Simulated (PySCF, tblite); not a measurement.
# C5H3BrClF2 radical: geometry, infrared bands and EPR parameters

Wanted: the infrared bands and EPR parameters of C5H3BrClF2 radical (`FC1=C(Br)C[C@H](F)[C]1Cl`), by calculation.

Programs: tblite 0.8.0 and PySCF 2.14.0, with density-fitted response routines of our own. Each step states its level of theory. These are calculated values for one molecule in the gas phase, unless marked as measured. Atoms count from 0, in the outputs and in this text.

**1. The molecule as given**

12 atoms, charge 0, multiplicity 2; geometry from: force field or distance geometry start.

Bonds of the start (Å): F0–C1 1.37, C1–C2 1.32, C2–Br3 1.92, C2–C4 1.51, C4–C5 1.53, C5–F6 1.39, C5–C7 1.54, C7–Cl8 1.76, C7–C1 1.51, C4–H9 1.08, C4–H10 1.11, C5–H11 1.09.

**2. Optimising the geometry with GFN2-xTB**

Job settings and geometry (Å):

```
{"job": {"kind": "relax", "xc": "GFN2-xTB", "basis": "xTB"}, "charge": 0, "multiplicity": 2}
F      1.436600     1.946500    -1.014900
C      0.664800     0.869400    -0.653500
C     -0.641000     0.918000    -0.436600
Br    -1.828300     2.414400    -0.591900
C     -1.105000    -0.459300    -0.045500
C      0.146500    -0.910400     0.701200
F      0.315700    -0.104300     1.816300
C      1.153100    -0.533100    -0.400000
Cl     2.834700    -0.636300     0.113800
H     -2.015000    -0.480200     0.544900
H     -1.120800    -1.047200    -0.985500
H      0.159900    -1.978200     0.925700
```

Run with:

```
OMP_NUM_THREADS=1 python probes_run.py task.json out
```

This one command runs all jobs of the session in turn.

Log:

```text
step      E/eV     max force
  0    -822.57180    3.644
  1    -822.87935    2.831
  2    -823.12776    1.302
  3    -823.22438    0.813
  4    -823.29845    0.765
  5    -823.36335    0.925
  6    -823.43325    0.846
  7    -823.47965    0.581
  8    -823.51359    0.381
  9    -823.53810    0.442
 10    -823.56283    0.525
 11    -823.58867    0.432
 12    -823.60752    0.333
 13    -823.61821    0.287
 14    -823.62544    0.266
 15    -823.63232    0.268
 16    -823.63882    0.270
 17    -823.64617    0.272
 18    -823.65636    0.377
 19    -823.67007    0.431
 20    -823.68534    0.383
 21    -823.70007    0.334
 22    -823.71269    0.235
 23    -823.72381    0.292
 24    -823.73397    0.276
 25    -823.74273    0.214
 26    -823.75071    0.228
 27    -823.75691    0.209
 28    -823.75845    0.284
 29    -823.76248    0.162
 30    -823.76441    0.149
 31    -823.76885    0.155
 32    -823.77277    0.209
 33    -823.77666    0.207
 34    -823.77886    0.149
 35    -823.78061    0.111
 36    -823.78208    0.106
 37    -823.78348    0.101
 38    -823.78470    0.092
 39    -823.78572    0.077
 40    -823.78662    0.070
 41    -823.78746    0.069
 42    -823.78825    0.058
 43    -823.78891    0.052
 44    -823.78942    0.056
 45    -823.78977    0.052
 46    -823.79005    0.048
 47    -823.79030    0.040
 48    -823.79059    0.045
 49    -823.79085    0.043
 50    -823.79109    0.039
 51    -823.79124    0.034
 52    -823.79139    0.029
 53    -823.79156    0.030
 54    -823.79172    0.026
 55    -823.79185    0.022
 56    -823.79192    0.019
 57    -823.79197    0.020
 58    -823.79201    0.017
 59    -823.79205    0.012
 60    -823.79207    0.008
```

Step by step: (not every step is listed)

```csv
step,energy from step 0 (eV),largest force (eV/Å)
0,0.0000,3.6441
1,-0.3075,2.8307
2,-0.5560,1.3023
3,-0.6526,0.8129
4,-0.7266,0.7653
5,-0.7915,0.9253
6,-0.8614,0.8458
7,-0.9078,0.5806
8,-0.9418,0.3809
12,-1.0357,0.3326
16,-1.0670,0.2704
20,-1.1135,0.3832
24,-1.1622,0.2758
28,-1.1866,0.2841
32,-1.2010,0.2094
36,-1.2103,0.1062
40,-1.2148,0.0697
44,-1.2176,0.0556
48,-1.2188,0.0453
52,-1.2196,0.0289
55,-1.2200,0.0216
56,-1.2201,0.0192
57,-1.2202,0.0201
58,-1.2202,0.0173
59,-1.2202,0.0121
60,-1.2203,0.0077
```

Close pairs (by a distance rule), those that changed most:

```csv
bond,before (Å),after (Å),change (Å)
C1–C7,1.507,1.385,-0.122
C7–Cl8,1.761,1.692,-0.070
C2–Br3,1.917,1.857,-0.059
C1–C2,1.325,1.381,+0.056
F0–C1,1.373,1.330,-0.043
C5–C7,1.539,1.502,-0.037
C4–H10,1.109,1.092,-0.017
C4–C5,1.526,1.541,+0.016
```

The next job starts from the end point, and lists it.

**3. Vibrational analysis with GFN2-xTB**

Job settings and geometry (Å):

```
{"job": {"kind": "ir", "xc": "GFN2-xTB", "basis": "xTB"}, "charge": 0, "multiplicity": 2}
F      1.443909     1.941868    -1.165208
C      0.730301     0.974000    -0.596038
C     -0.649347     0.918354    -0.598059
Br    -1.809186     2.151452    -1.362269
C     -1.120331    -0.310772     0.113667
C      0.178130    -0.992596     0.587145
F      0.208188    -1.045021     1.969844
C      1.277954    -0.117589     0.056349
Cl     2.920084    -0.463680     0.270270
H     -1.742441    -0.064337     0.978425
H     -1.707020    -0.955776    -0.544213
H      0.270958    -2.036589     0.264059
```

Log:

```text
mode    cm-1     km/mol
  1      65.7      4.91
  2      76.8      0.06
  3     136.2      0.53
  4     161.8      1.97
  5     201.3      2.22
  6     242.6      0.47
  7     268.1      4.20
  8     319.1      2.27
  9     430.8      3.05
 10     482.7      0.20
 11     510.3      6.11
 12     590.7      2.92
 13     652.8     18.00
 14     771.7     20.82
 15     876.4     12.84
 16     988.7     29.16
 17    1026.5     36.59
 18    1048.8     29.99
 19    1091.1     15.38
 20    1128.0     30.14
 21    1147.5     10.41
 22    1217.0      6.03
 23    1260.9      0.11
 24    1279.2     26.12
 25    1370.7    139.86
 26    1433.6      7.22
 27    1524.7     74.14
 28    2907.9      9.95
 29    2953.2      1.25
 30    2972.1     10.27
```

The strongest bands and the atoms that carry them (share of the mass-weighted mode):

```csv
cm⁻¹,km/mol,atoms
772,20.8,"C5 19 %, C2 18 %, C1 15 %, C7 11 %"
989,29.2,"C5 28 %, C4 21 %, H9 15 %, H10 15 %"
1026,36.6,"C5 46 %, C4 17 %, H11 13 %"
1049,30.0,"C2 25 %, C7 25 %, F0 17 %, C1 15 %"
1128,30.1,"H10 46 %, H9 24 %, C5 12 %"
1279,26.1,"C4 26 %, H9 19 %, H10 18 %, H11 15 %"
1371,139.9,"C1 45 %, C7 21 %, C2 20 %"
1525,74.1,"C1 54 %, C2 21 %, C7 18 %"
```

**4. g tensor and hyperfine couplings: B3LYP/def2-TZVP-core+pcH-1**

The job, as its differences from that of step 3:

```diff
@@ -1,2 +1,2 @@
-{"job": {"kind": "ir", "xc": "GFN2-xTB", "basis": "xTB"}, "charge": 0, "multiplicity": 2}
+{"job": {"kind": "epr", "basis": "pcH-1"}, "charge": 0, "multiplicity": 2}
 F      1.443909     1.941868    -1.165208
```

Level: UKS B3LYP, def2-TZVP-core on Br, pcH-1 on C Cl F H, non-relativistic, mean-field spin-orbit, GIAO.

Log:

```text
UKS, coarse grid
  cycle   1  E = -3426.27017912  |g| = 1.64e+00
  cycle   2  E = -3426.18199522  |g| = 9.24e-01
  cycle   3  E = -3426.26541416  |g| = 6.16e-01
  cycle   4  E = -3426.37170386  |g| = 1.21e-01
  cycle   5  E = -3426.37527314  |g| = 3.14e-02
  cycle   6  E = -3426.37570773  |g| = 9.69e-03
  cycle   7  E = -3426.37576028  |g| = 3.43e-03
  cycle   8  E = -3426.37576764  |g| = 1.93e-03
  cycle   9  E = -3426.37577012  |g| = 1.28e-03
  cycle  10  E = -3426.37577248  |g| = 3.20e-04
UKS, final grid
  cycle   1  E = -3426.37583416  |g| = 4.23e-04
  cycle   2  E = -3426.37583403  |g| = 6.81e-04
  cycle   3  E = -3426.37583423  |g| = 9.29e-05
  cycle   4  E = -3426.37583423  |g| = 3.51e-05
  cycle   5  E = -3426.37583423  |g| = 1.17e-05
E = -3426.37583423 Eh   <S^2> = 0.7723 (exact 0.7500)
g shifts (ppm)      1          2          3
  rmc          -184       -184       -184
  gc            -10         38         51
  oz_so       -3360      13396      14850
  total       -3554      13250      14717
hyperfine (MHz)  atom isotope    a_iso     a_fc   dipolar eigenvalues
    0   19F     -30.46     -30.42    -74.66     26.92     47.74
    1   13C     -51.00     -51.03    -27.64     13.26     14.38
    2   13C      69.84      67.90    -51.85    -49.71    101.56
    3  79Br       4.64      11.15    -94.81    -46.19    141.00
    4   13C     -16.45     -16.54     -0.62      0.02      0.60
    5   13C     -11.62     -11.58     -1.35     -0.66      2.01
    6   19F     158.86     158.02    -44.04    -40.86     84.91
    7   13C      61.87      61.59    -49.59    -48.37     97.96
    8  35Cl       4.08       4.46    -21.20    -13.74     34.94
    9    1H      39.61      39.56     -3.58     -1.62      5.21
   10    1H      46.68      46.65     -3.69     -1.76      5.44
   11    1H      32.73      32.74     -2.76     -2.12      4.87
```

Run time: 2.2 min. Hardware: 1 thread of AMD EPYC 9R45, shared host; peak memory 1.5 GiB.

Principal g values 1.99877, 2.01557, 2.01704; g(iso) = 2.01046, against 2.00232 for a free electron.

Hyperfine couplings, nucleus by nucleus at this fixed geometry (no averaging over rotations):

```csv
nuclei,isotope,a(iso) (MHz),"a(iso) (G, at g = 2.0023)",largest dipolar term (MHz)
F6,19F,158.9,56.7,84.9
C2,13C,69.8,24.9,101.6
C7,13C,61.9,22.1,98.0
C1,13C,-51.0,-18.2,-27.6
H10,1H,46.7,16.7,5.4
H9,1H,39.6,14.1,5.2
H11,1H,32.7,11.7,4.9
F0,19F,-30.5,-10.9,-74.7
C4,13C,-16.4,-5.9,-0.6
C5,13C,-11.6,-4.1,2.0
Br3,79Br,4.6,1.7,141.0
Cl8,35Cl,4.1,1.5,34.9
```

Mulliken spin populations:

```csv
atom,value (e)
F0,-0.01
C1,-0.19
C2,0.56
Br3,0.05
C4,-0.04
C5,-0.02
F6,0.02
C7,0.53
Cl8,0.06
H9,0.02
H10,0.02
H11,0.01
```

In first order the couplings over 0.8 MHz of 19F, 1H, 79Br, 35Cl give 512 distinct lines over 119.4 G.

The fields below are evaluated on a grid from the run's orbitals.

ELF in a plane through or near 8 of the atoms.

Ten even steps from ' ' (0.00) to '@' (0.94):
```
                                                        
                                                        
                                                        
              ..::::    ..--====--..                    
          ..--**####::  --%%@@%%%%**..                  
        ..--##@@@@@@++  ..##%%++@@**    ==**==--        
        --**%%--++**++..::==**##--    ==%%@@%%##--      
      ..++%%@@::..**%%==@@==**::##----****++%%%%==..    
      ..++##@@@@##%%==##++##--@@%%++##++++##--**++..    
        ::++****::::####**....++--==%%++==**::##++..    
                  ..******++==%%@@##==++##%%@@%%**..    
                  ::==--==@@****====  ..**%%%%##==      
                  ..====**%%++--++==    ..==++--..      
                    ......::--****==..                  
                            ..::::..                    
                                                        
                                                        
                                                        
                                                        
                                                        
```
The map spans 11.3 Å across and 10.5 Å up, centred on the molecule. Atoms in the plane (x, y in Å): F0 (0.5, 2.6), C1 (0.3, 1.3), C2 (1.2, 0.3), Br3 (3.1, 0.6), C4 (0.6, -1.0), C5 (-0.9, -0.7), C7 (-1.0, 0.8), Cl8 (-2.5, 1.6).

log10 of the density (e/Å³) in the same plane.

Ten even steps from '0' (-4.0) to '9' (2.0):
```
0000000000000000000000000000
0000000000000000000000000000
0000001121112333321000000000
0000122333223455442100000000
0001234444434677654222221000
0012345666545679754333332100
0023456786655667654455543210
0023456776666797655666654321
0013456666697667766689765321
0012344555676556886689765321
0001223345676666666566654321
0000012345697678665455443211
0000002345666667654333332211
0000001344555556554322221111
0000000123333344443211001111
0000000011112222222100000111
0000000000000011110000000001
0000000000000000000000000000
0000000000000000000000000000
0000000000000000000000000000
```
The map spans 11.3 Å across and 10.5 Å up, centred on the molecule. Atoms in the plane (x, y in Å): F0 (0.5, 2.6), C1 (0.3, 1.3), C2 (1.2, 0.3), Br3 (3.1, 0.6), C4 (0.6, -1.0), C5 (-0.9, -0.7), C7 (-1.0, 0.8), Cl8 (-2.5, 1.6).

On the surface of density 0.002 e/bohr³ the electrostatic potential runs from -0.89 V near F6 to 1.26 V near H11.

The spin density lies nearest to C2, C7 about 33 % each; C1 8 % (beta excess); Br3 8 %; Cl8 8 %.

**5. Summary of results**

```
                                                                  quantity                  value
                                 strongest single infrared mode (GFN2-xTB)  1371 cm⁻¹, 140 km/mol
                                              zero-point energy (GFN2-xTB)          41.7 kcal/mol
                                                            g(iso) (B3LYP)                2.01046
                                                                      ⟨S²⟩     0.772 (exact 0.75)
                                                            largest a(iso)   19F on F6, 158.9 MHz
potential on the surface of density 0.002 e/bohr³, 1st and 99th percentile     -0.89 V and 1.26 V
```

What this shows: Relaxing lowered the energy by 1.220 eV in 60 steps; the close pair that moved most is C1–C7, from 1.507 to 1.385 Å. All 30 modes are real, so the xTB geometry is a minimum. The strongest single mode, at 1371 cm⁻¹, has its largest shares on C1, C7 and C2 (the list is cut at 3 atoms). GFN2-xTB is a fitted tight-binding method: band positions and strengths are rough. Its intensities can rank the bands wrongly. The largest spin populations lie on C2 (0.56 e), C7 (0.53 e). The isotropic g lies 8.1 ppt above the free-electron value. The hyperfine terms hold no scalar relativity, which the heavier nuclei need. The conformer search found further structures of the same energy, which may be mirror or relabelled copies of this one.
